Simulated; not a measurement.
# TiSn3O8: the cell at several levels of theory, part 2 of 3

The system is TiSn3O8 built on the rutile host prototype, a generated structure that needn't be the ground state.

Plane waves. The steps go on from the part before.

### 3 Relaxing with r2SCAN

The cell of step 2 is the starting point.

input.yaml

```yaml
crystal:
  lattice:
    - [3.3754275663, -3.3812524747, 0.0]
    - [3.3754275663, 3.3812524747, 0.0]
    - [0.0, 0.0, 6.3608341052]
  atoms:
    - { symbol: Ti, position: [0.5, 0.5, 0.0] }
    - { symbol: Sn, position: [0.0, 0.0, 0.754694119] }
    - { symbol: O, position: [0.2030855423, 0.2030855423, 0.0] }
    - { symbol: O, position: [0.7969144577, 0.7969144577, 0.0] }
    - { symbol: O, position: [0.6896408903, 0.3103591097, 0.7616387671] }
    - { symbol: O, position: [0.3103591097, 0.6896408903, 0.7616387671] }
    - { symbol: Sn, position: [0.5, 0.5, 0.5] }
    - { symbol: Sn, position: [0.0, 0.0, 0.245305881] }
    - { symbol: O, position: [0.1937895852, 0.1937895852, 0.5] }
    - { symbol: O, position: [0.8062104148, 0.8062104148, 0.5] }
    - { symbol: O, position: [0.6896408903, 0.3103591097, 0.2383612329] }
    - { symbol: O, position: [0.3103591097, 0.6896408903, 0.2383612329] }
kpoints:
  mp_grid: { grid: [6, 6, 4] }
hamiltonian:
  xc: r2scan
scf:
  occupations: { method: fermi_dirac, width: 0.02 }
relax:
  f_tol: 0.005
  cell: {}
output:
  write_density: true
  write_potential: true
  elf: true
  volumetric_format: npy
```

The program printed:

```text
Engine: dft, x86_64-unknown-linux-gnu
Pseudopotentials: kind: paw
Pseudopotential: Ti, paw, valence charge 12, recommended cutoff 500 eV (meta_gga), Ti.paw
Pseudopotential: Sn, paw, valence charge 14, recommended cutoff 500 eV (meta_gga), Sn.paw
Pseudopotential: O, paw, valence charge 6, recommended cutoff 500 eV (meta_gga), O.paw
Functional definition: r2SCAN
  parameter k0 = 0.174
  parameter k1 = 0.065
  parameter a1 = 4.9479
  exchange = r2scan_x(k0 = k0, k1 = k1, a1 = a1)
  correlation = r2scan_c
Crystal: 12 atoms, lattice volume = 145.195 Å³
Basis set: ecut = 500 eV, 3687 PW (Γ), exchange–correlation on 144×144×192 points (64 copies of the dense FFT grid, shifted against one another)
Bands: 63, of which v1, the nominal top of the filled ones, is band 51 counted from 1 (50 counted from 0)
Symmetry: 8 space group operations
Space group: Cmmm (ITA 65), of the structure as read, at distance tolerance 5.3e-5 Å
k-points: 39 of 144
Non-local potential: Ti, projectors of the file, l = 0: 3, l = 1: 2, l = 2: 3, l = 3: 1
Non-local potential: Sn, projectors of the file, l = 0: 2, l = 1: 2, l = 2: 2, l = 3: 2
Non-local potential: O, projectors of the file, l = 0: 2, l = 1: 2, l = 2: 1
PAW form: soft (Blöchl's): semilocal exchange-correlation on the pseudo side does not see the compensation charge
PAW frozen core: Ti, regenerated for the run's functional (the file was generated under x = pbe(κ = 0.804, μ = 0.2195149727645171), c = pbe(β = 0.06672455060314922))
PAW frozen core: Sn, regenerated for the run's functional (the file was generated under x = pbe(κ = 0.804, μ = 0.2195149727645171), c = pbe(β = 0.06672455060314922))
PAW frozen core: O, regenerated for the run's functional (the file was generated under x = pbe(κ = 0.804, μ = 0.2195149727645171), c = pbe(β = 0.06672455060314922))
PAW one-centre angular grid: Ti, 590 points (default); XC on 160 Gauss nodes
PAW one-centre angular grid: Sn, 590 points (default); XC on 249 of its mesh's 2787 points in the sphere
PAW one-centre angular grid: O, 302 points (default); XC on 160 Gauss nodes
Initial density: superposition of atomic densities (neutral atoms: chi_scale 0, normalization atom), corrected by the library's trained network
Initial wavefunctions: pseudopotential atomic-orbital guess
Functional: x = r2scan, c = r2scan; τ floored in thin density (d = 2e-4 eV/Å³)
SCF iter   1: F=—  HF=-25174.431134 eV  |F-HF|=—  |Δ(HF+E_count)|=         —  Δρ=1.74e-2  dr2=5.31e-1  dr2_τ=5.58e-1  ethr=1.77e-3  ⟨swp⟩=6.2  Hψ=9759  notcnv=0  defer=6
preconditioner: auto → Resta (q_TF=auto, 2.572 Å⁻¹)  ε∞=3.9  [insulator: Δε(μ)=2.588 eV  Ē_g=17.578 eV  σ=0.020 eV  W_gap=1.00  n_scr=36 (ndim 8)  ℏωp=29.9 eV  f_vac=0.031  D(μ)=0.00/eV (n_scr^D=0)  ε∞_Penn≈3.9]
SCF iter   2: F=—  HF=-25174.551505 eV  |F-HF|=—  |Δ(HF+E_count)|=   1.20e-1  Δρ=8.85e-3  dr2=7.50e-2  dr2_τ=2.11e-2  ethr=5.20e-4  ⟨swp⟩=3.0  Hψ=5196  notcnv=0  defer=236
SCF iter   3: F=—  HF=-25174.545067 eV  |F-HF|=—  |Δ(HF+E_count)|=   6.44e-3  Δρ=4.32e-3  dr2=1.67e-2  dr2_τ=8.11e-4  ethr=7.35e-5  ⟨swp⟩=2.9  Hψ=3634  notcnv=0  defer=236
SCF iter   4: F=—  HF=-25174.544237 eV  |F-HF|=—  |Δ(HF+E_count)|=   8.30e-4  Δρ=1.41e-3  dr2=2.22e-3  dr2_τ=3.16e-4  ethr=1.64e-5  ⟨swp⟩=2.0  Hψ=3314  notcnv=0  defer=236
SCF iter   5: F=—  HF=-25174.543581 eV  |F-HF|=—  |Δ(HF+E_count)|=   6.56e-4  Δρ=3.94e-4  dr2=2.07e-4  dr2_τ=1.52e-5  ethr=2.18e-6  ⟨swp⟩=2.0  Hψ=3208  notcnv=0  defer=236
SCF iter   6: F=—  HF=-25174.543403 eV  |F-HF|=—  |Δ(HF+E_count)|=   1.79e-4  Δρ=2.22e-4  dr2=8.63e-5  dr2_τ=5.22e-6  ethr=2.03e-7  ⟨swp⟩=2.0  Hψ=3370  notcnv=0  defer=236
SCF iter   7: F=—  HF=-25174.543818 eV  |F-HF|=—  |Δ(HF+E_count)|=   4.15e-4  Δρ=1.01e-4  dr2=2.04e-5  dr2_τ=3.48e-7  ethr=8.47e-8  ⟨swp⟩=1.0  Hψ=2458  notcnv=0  defer=236
SCF iter   8: F=—  HF=-25174.543814 eV  |F-HF|=—  |Δ(HF+E_count)|=   3.23e-6  Δρ=2.23e-5  dr2=8.98e-7  dr2_τ=2.32e-8  ethr=2.00e-8  ⟨swp⟩=2.2  Hψ=3383  notcnv=0  defer=236
SCF iter   9: F=-25174.543814 eV  HF=-25174.543814 eV  |F-HF|=7.55e-8  |Δ(HF+E_count)|=   5.09e-8  Δρ=8.24e-6  dr2=9.66e-8  dr2_τ=9.52e-9  ethr=9.80e-11  ⟨swp⟩=9.7  Hψ=20786  notcnv=0
SCF 1 converged in 9 iterations: F = -25174.543814 eV  dr2 = 9.66e-8
relax step   1: F+E_penalty+E_count = -25174.54381427 eV  Δ(F+E_penalty+E_count) = +0.000e0 eV  max|allowed force component| = 2.281e-1 eV/Å  Δτ_max = 0.0000 Å  P = -7.133 GPa  Ω = 145.195 Å³  (9 SCF iters, dr2 threshold 1.00e-7 eV, accepted)
[... from here on, the SCF cycles and remarks between the steps are left out ...]
relax step   2: F+E_penalty+E_count = -25174.66550175 eV  Δ(F+E_penalty+E_count) = -1.217e-1 eV  max|allowed force component| = 1.708e-1 eV/Å  Δτ_max = 0.0120 Å  P = +0.008 GPa  Ω = 140.168 Å³  energy of the carried Pulay correction = +2.525e-3 eV  (7 SCF iters, dr2 threshold 1.20e-6 eV, accepted)
relax step   3: F+E_penalty+E_count = -25174.66685564 eV  Δ(F+E_penalty+E_count) = -1.354e-3 eV  max|allowed force component| = 4.378e-2 eV/Å  Δτ_max = 0.0054 Å  P = +0.020 GPa  Ω = 140.113 Å³  energy of the carried Pulay correction = +2.553e-3 eV  (5 SCF iters, dr2 threshold 1.20e-6 eV, accepted)
relax step   4: F+E_penalty+E_count = -25174.66713625 eV  Δ(F+E_penalty+E_count) = -2.806e-4 eV  max|allowed force component| = 1.819e-2 eV/Å  Δτ_max = 0.0012 Å  P = +0.009 GPa  Ω = 140.082 Å³  energy of the carried Pulay correction = +2.569e-3 eV  (5 SCF iters, dr2 threshold 1.36e-7 eV, accepted)
relax step   5: F+E_penalty+E_count = -25174.66718022 eV  Δ(F+E_penalty+E_count) = -4.397e-5 eV  max|allowed force component| = 5.065e-3 eV/Å  Δτ_max = 0.0010 Å  P = -0.000 GPa  Ω = 140.069 Å³  energy of the carried Pulay correction = +2.576e-3 eV  (5 SCF iters, dr2 threshold 2.07e-8 eV, accepted)
relax step   6: F+E_penalty+E_count = -25174.66718511 eV  Δ(F+E_penalty+E_count) = -4.885e-6 eV  max|allowed force component| = 2.014e-4 eV/Å  Δτ_max = 0.0002 Å  P = +0.000 GPa  Ω = 140.068 Å³  energy of the carried Pulay correction = +2.576e-3 eV  (5 SCF iters, dr2 threshold 1.60e-9 eV, accepted)
relax step   7: F+E_penalty+E_count = -25174.66437018 eV  Δ(F+E_penalty+E_count) = +2.815e-3 eV  max|allowed force component| = 2.966e-4 eV/Å  Δτ_max = 0.0000 Å  P = +0.016 GPa  Ω = 140.068 Å³  stress off target by 1.88e-2 GPa  SCF on the basis re-selected at this cell (its energy is not comparable with the rows above)  (5 SCF iters)
basis re-selected at this cell: Δ(F+E_penalty+E_count) = +2.815e-3 eV, ΔP = +0.015 GPa vs the last step (what re-selecting the basis moved, of the pressure what is left beyond the Pulay correction that the steps carried, after the strain that the cell walked since its last selection, with what the two solves' SCF thresholds leave and, on support functions, any second-order correction that the steps lacked; it is no measure of the basis error at this ecutwfc). This SCF's stress stands 1.88e-2 GPa from its target on what of the cell is left free (relax.cell.stress_tol is 5.00e-2 GPa) and its largest allowed force component is 2.97e-4 eV/Å (relax.f_tol is 5.00e-3 eV/Å): within both
SCF converged after 5 iterations
Free energy (F): -25174.664370 eV
Harris-Foulkes:  -25174.664370 eV  (|F-HF|=1.46e-10)
Internal energy: -25174.664370 eV  (E = F + TS)
E sigma→0 (E₀):  -25174.664370 eV
Fermi energy:    10.127016 eV
--- Per-component energies (eV) ---
  E_band       = -467.942596
  E_kinetic    = 2253.403388
  E_local      = -5858.236301  (includes V_loc(G=0)·N_el)
  E_nonlocal   = 292.933113
  E_hartree    = 2833.557879
  E_xc         = -1795.255912
  E_vxc        = -1280.702504  (∫ρ·V_xc dr)
  E_paw        = -14852.534694  (= ΣΔE_a)
  E_vpaw       = -1624.221446  (= ΣTr[D̂ρ^β])
  E_aug_tail   = 0.008125  (compensation charges beyond the density's cutoff)
  E_vtau       = 81.756878  (kinetic-family band-sum trace: ∫τ·v_τ [+ j·A + Jᵃ·Aᵃ] dr)
  E_ewald      = -8050.236943
  E_core_change = 1.696975  (= ΣΔE_core)
  E_smearing   = -0.000000  (= −TS)
  E_closure    = -0.000000  (closes the sum)
  Σ components = -25174.664370   (vs F -25174.664370, Δ=0.00e0)
--- Forces (eV/Å), atoms counted from 1 ---
  atom   1  Ti     0.00000000    -0.00000000     0.00000000
  atom   2  Sn     0.00000000     0.00000000    -0.00024068
  atom   3  O      0.00029657    -0.00000000     0.00000000
  atom   4  O     -0.00029657    -0.00000000    -0.00000000
  atom   5  O     -0.00000000     0.00016323    -0.00013613
  atom   6  O      0.00000000    -0.00016323    -0.00013613
  atom   7  Sn    -0.00000000     0.00000000     0.00000000
  atom   8  Sn     0.00000000     0.00000000     0.00024068
  atom   9  O     -0.00000371     0.00000000    -0.00000000
  atom  10  O      0.00000371     0.00000000     0.00000000
  atom  11  O     -0.00000000     0.00016323     0.00013613
  atom  12  O      0.00000000    -0.00016323     0.00013613
  max |Σ_I F_I| component: 6.94e-18 eV/Å
--- Stress (GPa, compression-positive) ---
        0.014173       0.000000       0.000000
        0.000000       0.014080       0.000000
        0.000000       0.000000       0.018836
  P = ⅓ Tr σ = 0.0157 GPa (0.157 kbar)
--- Band table (eV; the first three rows and the last of 39) ---
  k-point 0: bands = ["-50.2071", "-25.4321", "-25.3709", "-25.2962", "-12.8447", "-12.7211", "-12.2892", "-12.0855", "-12.0600", "-11.8045", "-11.7498", "-11.7368", "-11.6685", "-11.6277", "-11.6158", "-11.5639", "-11.5521", "-11.5165", "-11.5081", "-10.7783", "-9.4493", "-9.2004", "-8.8503", "-8.7954", "-8.2513", "-7.5592", "-7.4158", "0.8272", "1.9786", "3.4025", "4.3947", "4.5432", "4.9089", "4.9497", "5.0870", "5.1240", "5.2250", "5.6755", "5.9596", "6.0630", "6.8617", "6.9687", "7.0362", "7.1148", "7.2526", "7.4128", "7.5798", "7.7088", "8.2232", "8.2267", "8.9255", "11.5718", "11.8905", "12.4919", "12.6253", "14.3668", "14.9600", "15.8393", "16.2564", "16.3514", "16.9059", "19.6689", "19.8565"]
[... 3 lines left out ...]
--- Relaxed structure (6 steps of the walk, 6 accepted, 1 SCFs on fresh bases) ---
  F+E_penalty+E_count = -25174.66437018 eV   max|allowed force component| = 2.966e-4 eV/Å   (the final SCF, on the basis selected at the relaxed cell)
  cell:  # Å, volume = 140.0679 Å³
    - [3.3319203011492093, -3.3385300218090452, 1.8566179499935028e-34]
    - [3.3319203011492093, 3.3385300218090452, 3.0787997868933594e-35]
    - [2.0394471478012586e-34, -1.4567479627151848e-34, 6.295912190689908]
  atoms:
    - { symbol: Ti, position: [0.5000000000000001, 0.5000000000000001, 6.924518471754532e-20] }
    - { symbol: Sn, position: [4.28134192633801e-20, 2.678086652444708e-20, 0.7542401805463027] }
    - { symbol: O, position: [0.20293281233536153, 0.20293281233536153, 6.924518471754531e-20] }
    - { symbol: O, position: [0.7970671876646388, 0.7970671876646388, 6.924518471754532e-20] }
    - { symbol: O, position: [0.6907774905128516, 0.3092225094871486, 0.7602620433322158] }
    - { symbol: O, position: [0.3092225094871486, 0.6907774905128516, 0.7602620433322158] }
    - { symbol: Sn, position: [0.5000000000000001, 0.5000000000000001, 0.49999999999999994] }
    - { symbol: Sn, position: [4.2813419263380335e-20, 2.6780866524447235e-20, 0.24575981945369735] }
    - { symbol: O, position: [0.1942931185403642, 0.1942931185403642, 0.49999999999999994] }
    - { symbol: O, position: [0.805706881459636, 0.805706881459636, 0.49999999999999994] }
    - { symbol: O, position: [0.6907774905128516, 0.3092225094871486, 0.23973795666778405] }
    - { symbol: O, position: [0.3092225094871486, 0.6907774905128516, 0.23973795666778405] }
```

Wall time 27 s (1 × NVIDIA H100 80GB HBM3 with 2 threads of AMD EPYC 7R13 (Zen 3), shared host); peak host memory 1.4 GiB.

Ionic steps:

```csv
step,energy change (meV/atom),largest force (eV/Å),pressure (GPa),volume (Å³/atom)
1,0.0,0.2281,-7.13,12.100
2,-10.1,0.1708,0.01,11.681
3,-10.3,0.0438,0.02,11.676
4,-10.3,0.0182,0.01,11.673
5,-10.3,0.0051,0.00,11.672
6,-10.3,0.0002,0.00,11.672
7,-10.0,0.0003,0.02,11.672
```

Step 7 solves the same cell on a plane-wave basis chosen anew, so the energy can jump there without a move.

The table lists every geometry solved, with passes on a fresh basis, whose energies don't compare exactly with the rows above.

```
                       before   after   change
                a (Å)   6.751   6.664  -1.29 %
                b (Å)   6.763   6.677  -1.26 %
                c (Å)   6.361   6.296  -1.02 %
     volume (Å³/atom)  12.100  11.672  -3.53 %
shortest distance (Å)   1.986   1.975  -0.54 %
          space group    Cmmm    Cmmm     same
```

Axes a, b and c in the maps are those of this run's conventional cell (a, b, c = 6.664, 6.677, 6.296 Å).

Density in a lattice plane of the grid's cell (edges 6.66 and 6.30 Å, at 0.000 of the third edge), which holds Ti and Sn and O.

Ten even steps from '0' (0.06 e/Å³) to '9' (17.12 e/Å³):
```
000122100013431000122100
000000000000100000000000
320000000000000000000002
862000000000000000000026
852000000000000000000025
210000000000000000000001
000000000000100000000000
000122100013531000122100
000234200026962000243200
000122100013531000122100
000000000000100000000000
210000000000000000000001
852000000000000000000025
862000000000000000000026
320000000000000000000002
000000000000100000000000
000122100013431000122100
000134310025552001343100
```
Columns run along the first of these edges and rows up along the second, over one cell in 24 and 18 even steps from the bottom left corner. Atoms in the plane (fractional): Ti at (0.50, 0.00), Sn at (1.00, 0.75), O at (0.20, 0.00), O at (0.80, 0.00), Sn at (0.50, 0.50), Sn at (1.00, 0.25), O at (0.19, 0.50), O at (0.81, 0.50).

ELF in the same plane.

Values, 12 rows by 12 columns:
```
0.16 0.40 0.79 0.78 0.34 0.38 0.59 0.38 0.34 0.78 0.79 0.40
0.06 0.16 0.33 0.38 0.07 0.04 0.06 0.04 0.07 0.38 0.33 0.16
0.00 0.09 0.14 0.04 0.03 0.07 0.08 0.07 0.03 0.04 0.14 0.09
0.08 0.17 0.35 0.34 0.07 0.10 0.14 0.10 0.07 0.34 0.35 0.17
0.13 0.47 0.80 0.77 0.31 0.19 0.07 0.19 0.31 0.77 0.80 0.47
0.07 0.70 0.39 0.67 0.42 0.08 0.00 0.08 0.42 0.67 0.39 0.70
0.13 0.47 0.80 0.77 0.31 0.19 0.07 0.19 0.31 0.77 0.80 0.47
0.08 0.17 0.35 0.34 0.07 0.10 0.14 0.10 0.07 0.34 0.35 0.17
0.00 0.09 0.14 0.04 0.03 0.07 0.08 0.07 0.03 0.04 0.14 0.09
0.06 0.16 0.33 0.38 0.07 0.04 0.06 0.04 0.07 0.38 0.33 0.16
0.16 0.40 0.79 0.78 0.34 0.38 0.59 0.38 0.34 0.78 0.79 0.40
0.08 0.67 0.45 0.62 0.48 0.65 0.00 0.65 0.48 0.62 0.45 0.67
```
Columns run along the first of these edges and rows up along the second, over one cell in 12 and 12 even steps from the bottom left corner. Atoms in the plane (fractional): Ti at (0.50, 0.00), Sn at (1.00, 0.75), O at (0.20, 0.00), O at (0.80, 0.00), Sn at (0.50, 0.50), Sn at (1.00, 0.25), O at (0.19, 0.50), O at (0.81, 0.50).

Both are smooth fields of the valence electrons: close to the nuclei they are not physical.

The highest ELF values outside the cores: 0.85 beside O, off the lines to its neighbours, 0.6 Å from O; 0.81 in the shell around O, 0.7 Å from O.

(Part 2 of 3 ends here.)
